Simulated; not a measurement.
# Mg2MnAs2: the cost of one run

Computed with an electronic-structure code (DFT PBE, scalar-relativistic, plane waves, PAW, unless a step's input says otherwise).

## Step 1: Starting point

The structure is trigonal, space group P3m1 (No. 156). The conventional cell has a = 4.231 Å, b = 4.231 Å, c = 6.730 Å, α = 90.00°, β = 90.00°, γ = 120.00°. Mg (site symmetry 3m) is surrounded by 6 As at 2.90 to 2.91 Å. Mg (site symmetry 3m) has 4 As at 2.60 to 2.70 Å as nearest neighbours. Mn (site symmetry 3m) is surrounded by 4 As at 2.60 to 2.70 Å. As (site symmetry 3m) has 3 Mn at 2.60 Å and 4 Mg at 2.70 to 2.90 Å as nearest neighbours. As (site symmetry 3m) has 6 Mg at 2.60 to 2.91 Å and 1 Mn at 2.70 Å as nearest neighbours.

Structure file:

```cif
data_structure
_symmetry_space_group_name_H-M 'P 1'
_symmetry_Int_Tables_number 1
_cell_length_a 4.2310
_cell_length_b 4.2310
_cell_length_c 6.7296
_cell_angle_alpha 90.000
_cell_angle_beta 90.000
_cell_angle_gamma 120.000
_cell_volume 104.33
loop_
_atom_site_label
_atom_site_type_symbol
_atom_site_fract_x
_atom_site_fract_y
_atom_site_fract_z
_atom_site_occupancy
Mg1 Mg 0.00000 0.00000 0.99895 1
Mg2 Mg 0.66667 0.33333 0.36546 1
Mn1 Mn 0.33333 0.66667 0.63545 1
As1 As 0.66667 0.33333 0.76599 1
As2 As 0.33333 0.66667 0.23415 1
```

The structure comes from the Materials Project (structure only).

## Step 2: Reference: the cell as listed

input.yaml

```yaml
crystal:
  lattice:
    - [4.2309973493, 0.0, 0.0]
    - [-2.1154986747, 3.6641511878, 0.0]
    - [0.0, 0.0, 6.729585]
  atoms:
    - { symbol: Mg, position: [0.0, 0.0, 0.99895] }
    - { symbol: Mg, position: [0.66666667, 0.33333333, 0.365458] }
    - { symbol: Mn, position: [0.33333333, 0.66666667, 0.635447], spin: 4.0 }
    - { symbol: As, position: [0.66666667, 0.33333333, 0.765994] }
    - { symbol: As, position: [0.33333333, 0.66666667, 0.234151] }
basis:
  ecutwfc: 420
kpoints:
  mp_grid: { grid: [12, 12, 6] }
hamiltonian:
  xc: pbe
scf:
  occupations: { method: gaussian, width: 0.1 }
output:
  forces: true
  stress: true
  eigenvalues: true
  populations: true
  write_density: true
  write_potential: true
  elf: true
  volumetric_format: npy
magnetization:
  spin_polarized: true
```

Launch:

```console
$ dft run input.yaml --threads 1 --pin off --max-ram 2560MiB --backend cpu --events-out ev --progress --plain --runs-dir out
```

**Question.** How long does this run take on 1 thread of Intel Xeon Platinum 8488C (Sapphire Rapids), shared host, and how much memory does it need?

About 1.7 min, with a peak of 0.91 GiB.
